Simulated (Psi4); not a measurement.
# PBE0/def2-SVPD run of BNH2Cl2 (SMILES NB(Cl)Cl)

Aim: the vertical singlet–triplet gap of BNH2Cl2 at PBE0/def2-SVPD, from 2 runs. 

The calculation is run with Psi4 1.11.

5 further runs of the same task are left out: 1 that didn't finish, 4 set aside as unsound or not needed.

## 1. The system as given

BNH2Cl2: 6 atoms, total charge 0, spin state singlet. As SMILES, `NB(Cl)Cl`. Geometry: relaxed at PBE0-D4/def2-TZVP.

Bond lengths: N1–B2 1.384 Å, B2–Cl3 1.761 Å, B2–Cl4 1.761 Å, N1–H5 1.005 Å, N1–H6 1.005 Å. Angles: N1–B2–Cl3 120.3°, N1–B2–Cl4 120.3°, Cl3–B2–Cl4 119.5°, B2–N1–H5 122.3°, B2–N1–H6 122.3°, H5–N1–H6 115.3°.

## 2. A single-point energy at PBE0/def2-SVPD

The input, bcl2h2n.in:

```
memory 1.6 GB

molecule m {
  0 1
  N      0.479500     0.537500     0.353200
  B     -0.329000    -0.400500    -0.264400
  Cl    -2.038200    -0.065500    -0.525000
  Cl     0.342900    -1.939100    -0.796300
  H      1.458300     0.378700     0.517300
  H      0.128700     1.425000     0.668800
  symmetry c1
}

set reference rks
set puream true
set e_convergence 1e-09
set d_convergence 1e-08
set scf_type pk
set dft_radial_points 99
set dft_spherical_points 590

e, wfn = energy("pbe0/def2-SVPD", return_wfn=True)
oeprop(wfn, "WIBERG_LOWDIN_INDICES", "LOWDIN_CHARGES", "MAYER_INDICES", title="PBE0")
```

Launch:

```bash
psi4 -i bcl2h2n.in -o bcl2h2n.out -n 1
```

bcl2h2n.out:

```text
Psi4 1.11 release

   => Loading Basis Set <=

    Name: DEF2-SVPD
    Role: ORBITAL
    Keyword: BASIS

         ---------------------------------------------------------
                                   SCF
                              RKS Reference
                        1 Threads,   1525 MiB Core
         ---------------------------------------------------------

  ==> Geometry <==

    Molecular point group: c1
    Full point group: C1

    Geometry (in Angstrom), charge = 0, multiplicity = 1:

       Center              X                  Y                   Z               Mass
    ------------   -----------------  -----------------  -----------------  -----------------
         N            1.042491300180     1.209524223136     0.796386848103    14.003074004430
         B            0.233991300180     0.271524223136     0.178786848103    11.009305360000
         CL          -1.475208699820     0.606524223136    -0.081813151897    34.968852682000
         CL           0.905891300180    -1.267075776864    -0.353113151897    34.968852682000
         H            2.021291300180     1.050724223136     0.960486848103     1.007825032230
         H            0.691691300180     2.097024223136     1.111986848103     1.007825032230

  Running in c1 symmetry.

  Rotational constants: A =      0.22836  B =      0.10326  C =      0.07111 [cm^-1]
  Rotational constants: A =   6845.97247  B =   3095.76973  C =   2131.77469 [MHz]
  Nuclear repulsion =  182.134356758562745

  Charge       = 0
  Multiplicity = 1
  Electrons    = 48
  Nalpha       = 24
  Nbeta        = 24

  ==> Algorithm <==

  SCF Algorithm Type is PK.
  DIIS enabled.
  MOM disabled.
  Fractional occupation disabled.
  Guess Type is SAD.
  Energy threshold   = 1.00e-09
  Density threshold  = 1.00e-08
  Integral threshold = 1.00e-12

  ==> Primary Basis <==

  Basis Set: DEF2-SVPD
    Blend: DEF2-SVPD
    Number of shells: 46
    Number of basis functions: 110
    Number of Cartesian functions: 118
    Spherical Harmonics?: true
    Max angular momentum: 2

  ==> DFT Potential <==

   => LibXC <=

    Version 7.1.2

   => Composite Functional: PBE0 <=

    PBE0 Hyb-GGA Exchange-Correlation Functional

    Deriv               =              1
    GGA                 =           TRUE
    Meta                =          FALSE

    Exchange Hybrid     =           TRUE
    MP2 Hybrid          =          FALSE

   => Exchange Functionals <=

    0.7500   Perdew, Burke & Ernzerhof

   => Exact (HF) Exchange <=

    0.2500               HF

   => Correlation Functionals <=

    1.0000   Perdew, Burke & Ernzerhof

   => LibXC Density Thresholds  <==

    XC_HYB_GGA_XC_PBEH:  1.00E-15

   => Molecular Quadrature <=

    Radial Scheme          =       TREUTLER
    Pruning Scheme         =           NONE
    Nuclear Scheme         =       TREUTLER

    Blocking Scheme        =         OCTREE
    BS radius alpha        =              1
    Pruning alpha          =              1
    Radial Points          =             99
    Spherical Points       =            590
    Total Points           =         334688
    Total Blocks           =           2488
    Max Points             =            256
    Max Functions          =            107
    Weights Tolerance      =       1.00E-15

  ==> Integral Setup <==

  Using in-core PK algorithm.
   Calculation information:
      Number of atoms:                   6
      Number of AO shells:              46
      Number of primitives:             82
      Number of atomic orbitals:       118
      Number of basis functions:       110

      Integral cutoff                 1.00e-12
      Number of threads:                 1

  Performing in-core PK
  Using 37277130 doubles for integral storage.
  We computed 554541 shell quartets total.
  Whereas there are 584821 unique shell quartets.

  ==> DiskJK: Disk-Based J/K Matrices <==

    J tasked:                  Yes
    K tasked:                  Yes
    wK tasked:                  No
    Memory [MiB]:             1117
    Schwarz Cutoff:          1E-12

  Cached 3.0% of DFT collocation blocks in 0.027 [GiB].

  Minimum eigenvalue in the overlap matrix is 8.1867837202E-05.
  Reciprocal condition number of the overlap matrix is 9.8328336534E-06.
    Using symmetric orthogonalization.

  ==> Pre-Iterations <==

  SCF Guess: Superposition of Atomic Densities via on-the-fly atomic UHF (no occupation information).

   -------------------------
    Irrep   Nso     Nmo
   -------------------------
     A        110     110
   -------------------------
    Total     110     110
   -------------------------

  ==> Iterations <==

                        Total Energy        Delta E     RMS |[F,P]|

   @RKS iter SAD: -1000.39644918517570   -1.00040e+03   0.00000e+00
   @RKS iter   1: -1000.41055430996994   -1.41051e-02   6.23365e-03 ADIIS/DIIS
   @RKS iter   2: -1000.21886181915283    1.91692e-01   8.19404e-03 ADIIS/DIIS
   @RKS iter   3: -1000.61397623465530   -3.95114e-01   9.13787e-04 ADIIS/DIIS
   @RKS iter   4: -1000.61917201667086   -5.19578e-03   2.07419e-04 ADIIS/DIIS
   @RKS iter   5: -1000.61944123455203   -2.69218e-04   4.02777e-05 DIIS
   @RKS iter   6: -1000.61945119191887   -9.95737e-06   1.49460e-05 DIIS
   @RKS iter   7: -1000.61945260165987   -1.40974e-06   3.16699e-06 DIIS
   @RKS iter   8: -1000.61945266657597   -6.49161e-08   3.86092e-07 DIIS
   @RKS iter   9: -1000.61945266769453   -1.11856e-09   1.17872e-07 DIIS
   @RKS iter  10: -1000.61945266779890   -1.04365e-10   8.62825e-09 DIIS
  Energy and wave function converged.

  ==> Post-Iterations <==

   Electrons on quadrature grid:
      Ntotal   =   48.0000002486 ; deviation = 2.486e-07

    Orbital Energies [Eh]
    ---------------------

    Doubly Occupied:

       1A   -101.693710     2A   -101.693670     3A    -14.419383
       4A     -9.542238     5A     -9.542213     6A     -7.281320
       7A     -7.281302     8A     -7.275730     9A     -7.275721
      10A     -7.274629    11A     -7.274616    12A     -6.886329
      13A     -0.928432    14A     -0.868059    15A     -0.848520
      16A     -0.566202    17A     -0.560067    18A     -0.477720
      19A     -0.425124    20A     -0.405159    21A     -0.354521
      22A     -0.342700    23A     -0.327870    24A     -0.319644

    Virtual:

      25A     -0.001095    26A     -0.000164    27A      0.047668
      28A      0.059168    29A      0.060841    30A      0.073637
      31A      0.076196    32A      0.093494    33A      0.106796
      34A      0.107483    35A      0.135282    36A      0.143354
      37A      0.154768    38A      0.161391    39A      0.174161
      40A      0.179744    41A      0.190105    42A      0.205638
      43A      0.215411    44A      0.247539    45A      0.260505
      46A      0.281196    47A      0.298044    48A      0.320366
      49A      0.333148    50A      0.336193    51A      0.342688
      52A      0.351537    53A      0.361919    54A      0.364703
      55A      0.371753    56A      0.374175    57A      0.384078
      58A      0.389302    59A      0.404674    60A      0.426391
      61A      0.432855    62A      0.460289    63A      0.508709
      64A      0.548308    65A      0.570073    66A      0.589129
      67A      0.624625    68A      0.625664    69A      0.649253
      70A      0.866404    71A      0.888848    72A      0.903343
      73A      0.931053    74A      0.943752    75A      0.945216
      76A      0.952893    77A      0.979939    78A      0.991292
      79A      1.012389    80A      1.012786    81A      1.023407
      82A      1.025984    83A      1.055871    84A      1.087097
      85A      1.096141    86A      1.217081    87A      1.222635
      88A      1.289179    89A      1.289551    90A      1.330665
      91A      1.343898    92A      1.375834    93A      1.384718
      94A      1.539784    95A      1.613860    96A      1.635856
      97A      1.726840    98A      1.740947    99A      1.792522
     100A      1.822425   101A      1.853310   102A      1.908611
     103A      2.041343   104A      2.393519   105A      2.410539
     106A      2.611492   107A      2.646622   108A      3.037344
     109A      3.308548   110A      3.516264

    Final Occupation by Irrep:
              A
    DOCC [    24 ]
    NA   [    24 ]
    NB   [    24 ]

  @RKS Final Energy: -1000.61945266779890

   => Energetics <=

    Nuclear Repulsion Energy =            182.1343567585627454
    One-Electron Energy =               -1741.4809689225894545
    Two-Electron Energy =                 609.9942959492085492
    DFT Exchange-Correlation Energy =     -51.2671364529806937
    Empirical Dispersion Energy =           0.0000000000000000
    VV10 Nonlocal Energy =                  0.0000000000000000
    Total Energy =                      -1000.6194526677988961

Computation Completed

Properties will be evaluated at   0.000000,   0.000000,   0.000000 [a0]

Properties computed using the SCF density matrix

 Multipole Moments:

 ------------------------------------------------------------------------------------
     Multipole            Electronic (a.u.)      Nuclear  (a.u.)        Total (a.u.)
 ------------------------------------------------------------------------------------

 L = 1.  Multiply by 2.5417464519 to convert [e a0] to [Debye]
 Dipole X            :         -2.1819881            2.8383354            0.6563473
 Dipole Y            :         -2.5314609            3.2931553            0.7616943
 Dipole Z            :         -1.6667636            2.1682126            0.5014491
 Magnitude           :                                                    1.1235752

 ------------------------------------------------------------------------------------

	total time  =         13 seconds =       0.22 minutes

Properties will be evaluated at   0.000000,   0.000000,   0.000000 [a0]

Properties computed using the PBE0 density matrix

  Lowdin Charges: (a.u.)
   Center  Symbol    Alpha    Beta     Spin     Total
       1     N     3.43029  3.43029  0.00000  0.13942
       2     B     2.84597  2.84597  0.00000 -0.69195
       3    CL     8.34715  8.34715  0.00000  0.30571
       4    CL     8.34717  8.34717  0.00000  0.30567
       5     H     0.51473  0.51473  0.00000 -0.02946
       6     H     0.51470  0.51470  0.00000 -0.02939

  Total alpha = 24.00000, Total beta = 24.00000, Total charge = -0.00000

  Mayer Bond Indices:

  Irrep: 1 Size: 6 x 6

                 1                   2                   3                   4                   5

    1     0.00000000000000     1.34553490088421     0.05916242323673     0.05915062234955     1.13144160479463
    2     1.34553490088421     0.00000000000000     0.82024749884905     0.82019359932296    -0.03195033114033
    3     0.05916242323673     0.82024749884905     0.00000000000000     0.06501029382208     0.00879637459283
    4     0.05915062234955     0.82019359932296     0.06501029382208     0.00000000000000     0.05642118645179
    5     1.13144160479463    -0.03195033114033     0.00879637459283     0.05642118645179     0.00000000000000
    6     1.13142174486151    -0.03195151088278     0.05641443232016     0.00879899741809    -0.09725646263065

                 6

    1     1.13142174486151
    2    -0.03195151088278
    3     0.05641443232016
    4     0.00879899741809
    5    -0.09725646263065
    6     0.00000000000000

  Atomic Valences:

 #  #
 Irrep: 1
      1:    3.726711296126621
      2:    2.922074157033110
      3:    1.009631022820848
      4:    1.009574699364477
      5:    1.067452372068263
      6:    1.067427201086327

  Wiberg Bond Indices using Orthogonal Lowdin Orbitals:

  Irrep: 1 Size: 6 x 6

                 1                   2                   3                   4                   5

    1     0.00000000000000     1.51549322228249     0.30092355333511     0.30093315162628     1.10535936062809
    2     1.51549322228249     0.00000000000000     1.91356979521878     1.91348851153473     0.19084761389969
    3     0.30092355333511     1.91356979521878     0.00000000000000     0.35681068771840     0.02434542039619
    4     0.30093315162628     1.91348851153473     0.35681068771840     0.00000000000000     0.05655190475337
    5     1.10535936062809     0.19084761389969     0.02434542039619     0.05655190475337     0.00000000000000
    6     1.10529160230296     0.19083465078211     0.05654412167918     0.02434500961881     0.14891056660617

                 6

    1     1.10529160230296
    2     0.19083465078211
    3     0.05654412167918
    4     0.02434500961881
    5     0.14891056660617
    6     0.00000000000000

  Atomic Valences:

 #  #
 Irrep: 1
      1:    4.328000890174938
      2:    5.724233793717806
      3:    2.652193578347663
      4:    2.652129265251596
      5:    1.526014866283506
      6:    1.525925950989236

    Psi4 run time: 0:00:13.40
```

Wall time 15 s (1 thread of Intel Xeon 6975P-C (Granite Rapids), shared host); peak memory 0.53 GiB.

(Continued in part 2 of 2.)
